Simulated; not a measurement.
# C2H7ClO2Si: molecular dynamics, part 2 of 2

Aim: follow the molecule's vibrations and see whether its bonds hold. The start is relaxed first. Runs: 150 steps of 0.5 fs at constant energy (fourth-order Milne integrator), with velocities drawn for 500 K; 150 steps of 0.5 fs at constant energy, with velocities drawn for 1000 K. SMILES of the start: CO[SiH](Cl)OC.

RKS B3LYP-D4/STO-3G.

## (7) Run 2

150 steps of 0.5 fs at constant energy, with velocities drawn for 1000 K, from the relaxed start. H is given a mass of 10 u.

input.yaml

```yaml
crystal:
  periodic: [false, false, false]
  atoms:
    - { symbol: Si, position_ang: [-0.02799, -0.081681, -0.508137] }
    - { symbol: Cl, position_ang: [-0.227603, -0.376694, 1.594754] }
    - { symbol: O, position_ang: [1.601679, 0.097935, -0.942061] }
    - { symbol: C, position_ang: [2.374568, -1.11983, -0.670706] }
    - { symbol: H, position_ang: [1.992737, -2.009447, -1.219947] }
    - { symbol: H, position_ang: [3.410862, -0.927312, -1.010367] }
    - { symbol: H, position_ang: [2.407955, -1.372931, 0.411998] }
    - { symbol: O, position_ang: [-0.690459, 1.408079, -0.975261] }
    - { symbol: C, position_ang: [-2.138014, 1.458278, -0.739191] }
    - { symbol: H, position_ang: [-2.398988, 1.367199, 0.338333] }
    - { symbol: H, position_ang: [-2.489919, 2.446024, -1.095193] }
    - { symbol: H, position_ang: [-2.697374, 0.673354, -1.295883] }
    - { symbol: H, position_ang: [-0.680754, -1.239374, -1.102638] }
basis:
  gaussian: { orbitals: STO-3G }
hamiltonian:
  xc: b3lyp
  dispersion: d4
md:
  timestep: 0.5
  n_steps: 150
  ensemble: nve
  temperature: 1000.0
  initial_velocities: maxwell_boltzmann
  seed: 547300
  masses: [{ species: H, mass: 10.0 }]
```

Command:

```bash
> dft run input.yaml --threads 1 --pin off --max-ram 2048MiB --backend cpu --events-out ev --progress --plain --runs-dir out
```

Output, cut to the lines that bear on the results:

```text
Warning: RAYON_NUM_THREADS=1 ignored (pool sized by the plan → 1); use --threads N
[...]
Functional definition: B3LYP
[...]
644 factors; integrals over basis functions are off by at most 9.8e-6 eV
[...]
mean field -26374.42363002 eV, -969.2421911768 hartree, gradient 3.0e-6 eV, S^2 0.000000; 0 other end points of the search recorded, 0 dependent functions left out
[...]
reference -26374.42385341 eV, -969.2421993861 hartree; 33, 33 occupied and 12, 12 virtual orbitals, 644 factors
md step     0: t =     0.00 fs  T =  1000.0 K  F+E_penalty+E_count = -26374.90318974 eV  E_kin = 1.421860 eV  conserved = -26373.48132975 eV  (23 SCF iters)
[...]
md step    18: t =     9.00 fs  T =   503.1 K  F+E_penalty+E_count = -26374.19581530 eV  E_kin = 0.715366 eV  conserved = -26373.48044972 eV  (22 SCF iters)
[...]
md step    36: t =    18.00 fs  T =   454.9 K  F+E_penalty+E_count = -26374.12712658 eV  E_kin = 0.646803 eV  conserved = -26373.48032309 eV  (27 SCF iters)
[...]
md step    54: t =    27.00 fs  T =   651.1 K  F+E_penalty+E_count = -26374.40615696 eV  E_kin = 0.925719 eV  conserved = -26373.48043827 eV  (21 SCF iters)
[...]
md step    72: t =    36.00 fs  T =   479.6 K  F+E_penalty+E_count = -26374.16244820 eV  E_kin = 0.681900 eV  conserved = -26373.48054822 eV  (26 SCF iters)
md step    73: t =    36.50 fs  T =   448.7 K  F+E_penalty+E_count = -26374.11848128 eV  E_kin = 0.638049 eV  conserved = -26373.48043263 eV  (26 SCF iters)
md step    74: t =    37.00 fs  T =   419.2 K  F+E_penalty+E_count = -26374.07642879 eV  E_kin = 0.596099 eV  conserved = -26373.48033029 eV  (26 SCF iters)
```

## (8) The log goes on: dynamics from the start

Output, continued, cut to the lines that bear on the results:

```text
md step    75: t =    37.50 fs  T =   392.2 K  F+E_penalty+E_count = -26374.03791161 eV  E_kin = 0.557661 eV  conserved = -26373.48025109 eV  (26 SCF iters)
[...]
md step    94: t =    47.00 fs  T =   292.3 K  F+E_penalty+E_count = -26373.89589737 eV  E_kin = 0.415614 eV  conserved = -26373.48028360 eV  (21 SCF iters)
[...]
md step   113: t =    56.50 fs  T =   601.1 K  F+E_penalty+E_count = -26374.33556886 eV  E_kin = 0.854619 eV  conserved = -26373.48094957 eV  (20 SCF iters)
[...]
md step   132: t =    66.00 fs  T =   405.8 K  F+E_penalty+E_count = -26374.05774105 eV  E_kin = 0.577022 eV  conserved = -26373.48071867 eV  (21 SCF iters)
[...]
md step   149: t =    74.50 fs  T =   406.1 K  F+E_penalty+E_count = -26374.05788424 eV  E_kin = 0.577438 eV  conserved = -26373.48044637 eV  (20 SCF iters)
[...]
Atom 3 at     2.356311    -1.193358    -0.696257 Å, force    -0.611529     1.255993     3.146531 eV/Å
Atom 4 at     2.343687    -2.148997    -1.176135 Å, force     0.112020    -1.014759    -1.845690 eV/Å
Atom 5 at     3.364021    -0.810751    -0.492488 Å, force     0.671737    -0.000761    -0.926786 eV/Å
Atom 6 at     2.059578    -1.472745     0.340985 Å, force    -0.469803     0.230822     0.066689 eV/Å
Atom 7 at    -0.684117     1.615059    -0.810756 Å, force     0.250075    -1.467055     0.105711 eV/Å
Atom 8 at    -2.155370     1.446428    -0.705141 Å, force     0.483123     0.098061    -0.007356 eV/Å
Atom 9 at    -2.540857     1.182046     0.300587 Å, force     0.246231     1.388669     0.659435 eV/Å
Atom 10 at    -2.538336     2.358622    -1.194093 Å, force    -0.711159     0.046920     0.627909 eV/Å
Atom 11 at    -2.544847     0.570615    -1.208830 Å, force    -0.135945    -0.666188    -1.587736 eV/Å
Atom 12 at    -1.050124    -0.936709    -1.092850 Å, force     0.364058    -0.159595    -0.117075 eV/Å
Dipole moment:    -0.128415    -0.223032    -0.543047 e Å
```

Run time: 7.9 min. Hardware: 1 thread of Arm Neoverse V2, shared host; peak memory 0.12 GiB.

## (9) What the atoms did

One step in 6; energies are changes from step 0:

| time (fs) | T (K) | potential energy change (meV/atom) | total energy change (meV/atom) |
| --- | --- | --- | --- |
| 0.0 | 1000 | 0.0 | 0.00 |
| 3.0 | 865 | 14.8 | 0.05 |
| 6.0 | 642 | 39.2 | 0.08 |
| 9.0 | 503 | 54.4 | 0.07 |
| 12.0 | 405 | 65.1 | 0.07 |
| 15.0 | 361 | 70.0 | 0.09 |
| 18.0 | 455 | 59.7 | 0.08 |
| 21.0 | 618 | 41.8 | 0.04 |
| 24.0 | 681 | 34.9 | 0.04 |
| 27.0 | 651 | 38.2 | 0.07 |
| 30.0 | 646 | 38.8 | 0.06 |
| 33.0 | 626 | 40.9 | 0.03 |
| 36.0 | 480 | 57.0 | 0.06 |
| 39.0 | 333 | 73.0 | 0.09 |
| 42.0 | 302 | 76.4 | 0.06 |
| 45.0 | 290 | 77.7 | 0.07 |
| 48.0 | 307 | 75.8 | 0.08 |
| 51.0 | 423 | 63.1 | 0.07 |
| 54.0 | 570 | 47.1 | 0.03 |
| 57.0 | 593 | 44.5 | 0.03 |
| 60.0 | 502 | 54.5 | 0.07 |
| 63.0 | 456 | 59.5 | 0.06 |
| 66.0 | 406 | 65.0 | 0.05 |
| 69.0 | 308 | 75.8 | 0.08 |
| 72.0 | 299 | 76.8 | 0.09 |
| 75.0 | 435 | 61.9 | 0.06 |

time (fs), T (K) and a bar:
```
      0.0       1000 ##############################
      3.5        826 #######################
      6.5        613 ##############
     10.0        469 ########
     13.0        380 ####
     16.5        390 ####
     19.5        540 ###########
     23.0        676 ################
     26.0        663 ################
     29.5        644 ###############
     32.5        637 ###############
     36.0        480 ########
     39.0        333 ##
     42.5        301 #
     45.5        288 
     49.0        335 ##
     52.0        477 ########
     55.5        603 #############
     58.5        551 ###########
     62.0        465 #######
     65.0        431 ######
     68.5        322 #
     71.5        289 
     75.0        435 ######
```

## (10) Frames from the trajectory

Extended XYZ, with forces in eV/Å:

```xyz
13
time_fs=9.5 T=486 dE=0.7323
Si   -0.089   -0.029   -0.532    2.885   -0.635    0.315
Cl   -0.219   -0.377    1.616   -0.006    0.199   -0.834
O     1.600    0.124   -1.035   -1.157   -2.113    0.886
C     2.347   -1.168   -0.713   -0.215    1.236    1.588
H     2.048   -2.134   -1.200    0.069    0.852   -0.471
H     3.380   -0.853   -0.886    0.622   -0.539   -0.984
H     2.402   -1.410    0.390   -0.783    0.350   -0.454
O    -0.639    1.514   -0.945   -0.002   -0.644    0.192
C    -2.070    1.461   -0.726   -1.237   -0.254    0.123
H    -2.429    1.228    0.286    0.533    1.264    1.220
H    -2.485    2.365   -1.150   -0.551    1.012    0.247
H    -2.622    0.651   -1.184    0.011   -1.072   -1.813
H    -0.735   -1.211   -1.104   -0.170    0.345   -0.014
13
time_fs=19.0 T=511 dE=0.6963
Si   -0.074    0.004   -0.545    1.172   -0.910    0.783
Cl   -0.211   -0.373    1.618    0.094    0.251   -1.054
O     1.546    0.051   -1.084   -0.230   -0.968    0.588
C     2.311   -1.148   -0.683    1.915   -0.590   -1.627
H     2.108   -2.177   -1.209    0.094    2.150    0.181
H     3.394   -0.823   -0.838   -1.022   -0.760   -0.493
H     2.336   -1.423    0.361   -0.847    0.201    1.595
O    -0.597    1.585   -0.905   -1.367   -1.083    0.384
C    -2.079    1.445   -0.712   -0.520   -0.362   -0.575
H    -2.418    1.189    0.323    0.461    1.403    0.277
H    -2.520    2.354   -1.180   -0.224   -0.187    0.794
H    -2.540    0.557   -1.207    0.445    0.260   -0.931
H    -0.802   -1.152   -1.105    0.028    0.596    0.078
13
time_fs=28.0 T=644 dE=0.5072
Si   -0.028    0.011   -0.535   -1.764   -0.389    1.074
Cl   -0.201   -0.364    1.597    0.238    0.099   -0.546
O     1.489   -0.067   -1.107    1.917    0.578   -0.828
C     2.358   -1.154   -0.702   -2.043    0.060    3.187
H     2.172   -2.079   -1.219   -0.232   -1.157   -1.116
H     3.366   -0.843   -0.838    1.845    0.474   -0.397
H     2.215   -1.414    0.415    0.364    0.440   -1.313
O    -0.616    1.601   -0.850   -0.920   -1.056   -0.037
C    -2.118    1.408   -0.726    0.984   -0.190    0.307
H    -2.374    1.257    0.378   -0.162    0.345   -1.180
H    -2.573    2.337   -1.152   -0.095   -0.526    0.355
H    -2.436    0.482   -1.304   -0.211    1.052    0.443
H    -0.864   -1.053   -1.101    0.077    0.272    0.051
13
time_fs=37.5 T=392 dE=0.8653
Si   -0.020    0.009   -0.498   -0.529    0.371   -0.473
Cl   -0.185   -0.353    1.564    0.288   -0.224    0.669
O     1.502   -0.158   -1.164   -0.499    2.112   -0.211
C     2.344   -1.164   -0.595    1.994   -0.289   -3.978
H     2.224   -2.036   -1.293   -0.065   -0.561    1.052
H     3.422   -0.846   -0.852   -1.174   -0.235    1.411
H     2.105   -1.379    0.422    0.312   -0.651    1.879
O    -0.672    1.566   -0.794    1.710    0.025   -0.586
C    -2.109    1.367   -0.728   -0.128    0.938   -0.070
H    -2.343    1.354    0.356   -0.937   -1.105   -0.049
H    -2.635    2.277   -1.095    0.270   -0.179   -0.423
H    -2.346    0.479   -1.374   -1.070    0.359    0.934
H    -0.926   -0.930   -1.094   -0.173   -0.559   -0.155
13
time_fs=47.0 T=292 dE=1.0073
Si   -0.029    0.013   -0.476    0.748   -0.599   -1.940
Cl   -0.162   -0.347    1.547    0.310   -0.468    1.539
O     1.506   -0.149   -1.233   -0.189    0.768    0.661
C     2.393   -1.186   -0.640   -2.650    0.052    1.416
H     2.269   -2.062   -1.310    0.050   -0.667    0.628
H     3.427   -0.857   -0.771    0.637    0.346    0.561
H     2.044   -1.380    0.490    1.550   -0.048   -2.519
O    -0.654    1.536   -0.769    0.863    1.563   -0.715
C    -2.095    1.375   -0.729    0.140    0.048    0.315
H    -2.386    1.364    0.327   -0.684   -1.277    0.576
H    -2.678    2.215   -1.075    0.190    1.375   -1.129
H    -2.343    0.509   -1.369   -1.046   -0.303    0.620
H    -0.999   -0.851   -1.097    0.081   -0.790   -0.013
13
time_fs=56.0 T=605 dE=0.5627
Si   -0.023    0.003   -0.504   -0.368   -0.179   -1.100
Cl   -0.133   -0.351    1.561    0.331   -0.310    0.608
O     1.500   -0.102   -1.267    0.633   -0.864    1.037
C     2.338   -1.196   -0.651    1.278    1.048   -0.563
H     2.312   -2.133   -1.269   -0.302    0.321    0.390
H     3.435   -0.853   -0.643   -1.398   -0.226   -0.188
H     2.085   -1.393    0.412   -0.165   -0.277   -0.118
O    -0.597    1.573   -0.778   -1.407    0.499   -0.239
C    -2.085    1.399   -0.715   -0.724    0.447    0.116
H    -2.476    1.280    0.334    0.459   -0.165   -0.393
H    -2.694    2.241   -1.133    1.099    0.241    0.029
H    -2.418    0.521   -1.313   -0.032    0.014    0.260
H    -1.059   -0.837   -1.101    0.595   -0.548    0.162
13
time_fs=65.5 T=420 dE=0.8258
Si   -0.026   -0.009   -0.564   -0.815    1.179    0.714
Cl   -0.094   -0.362    1.590    0.284   -0.036   -0.885
O     1.522   -0.087   -1.255    0.076   -0.205    0.073
C     2.338   -1.158   -0.695    0.177   -1.776    0.655
H     2.334   -2.177   -1.199   -0.146    1.270   -0.463
H     3.366   -0.854   -0.527    1.071    0.670   -1.057
H     2.116   -1.431    0.332   -1.133   -0.004    1.083
O    -0.602    1.632   -0.800   -1.593   -1.605    0.272
C    -2.115    1.441   -0.696   -0.155   -0.748   -0.516
H    -2.538    1.181    0.318    0.752    1.267   -0.064
H    -2.631    2.298   -1.193    0.370    0.018    0.766
H    -2.501    0.536   -1.236    0.577    0.394   -0.529
H    -1.078   -0.869   -1.096    0.535   -0.424   -0.049
13
time_fs=75.0 T=435 dE=0.8047
Si   -0.051    0.009   -0.605    0.203    0.206    1.512
Cl   -0.049   -0.374    1.599    0.127    0.153   -1.467
O     1.548   -0.088   -1.234   -0.529   -0.071   -0.167
C     2.356   -1.193   -0.696   -0.612    1.256    3.147
H     2.344   -2.149   -1.176    0.112   -1.015   -1.846
H     3.364   -0.811   -0.492    0.672   -0.001   -0.927
H     2.060   -1.473    0.341   -0.470    0.231    0.067
O    -0.684    1.615   -0.811    0.250   -1.467    0.106
C    -2.155    1.446   -0.705    0.483    0.098   -0.007
H    -2.541    1.182    0.301    0.246    1.389    0.659
H    -2.538    2.359   -1.194   -0.711    0.047    0.628
H    -2.545    0.571   -1.209   -0.136   -0.666   -1.588
H    -1.050   -0.937   -1.093    0.364   -0.160   -0.117
```

Reading of run 2. The temperature starts at 1000 K and averages 400 K in the second half, where it ranges from 284 to 605 K; a mean near half the start is what vibrations about a minimum give, since they share energy equally between motion and strain. The total energy strays from its start by at most 0.09 meV/atom, 0.2 % of the mean kinetic energy, so a step of 0.5 fs is short enough over this time. No bond forms or breaks.

## (11) What came out

This closing draws on all 2 parts.

| quantity | value |
| --- | --- |
| relaxation of the start | 12 moves, 0.558 eV lower |
| run 1: length | 150 steps of 0.5 fs |
| run 1: temperature, first and last step | 500 and 98 K |
| run 1: temperature, second half | mean 255 K, from 98 to 394 K |
| run 1: potential energy, second half | +27 meV/atom from this run's first step |
| run 1: largest change of the total energy | 0.02 meV/atom |
| run 1: bonds formed or broken | 0 |
| run 2: length | 150 steps of 0.5 fs |
| run 2: temperature, first and last step | 1000 and 435 K |
| run 2: temperature, second half | mean 400 K, from 284 to 605 K |
| run 2: potential energy, second half | +66 meV/atom from this run's first step |
| run 2: largest change of the total energy | 0.09 meV/atom |
| run 2: bonds formed or broken | 0 |

In words: Mean temperatures of the second halves: 255 K, 400 K. No bond formed or broke in any run. 75 fs on 13 atoms is far too short and small for converged averages. The basis is very small, so the numbers are rough.
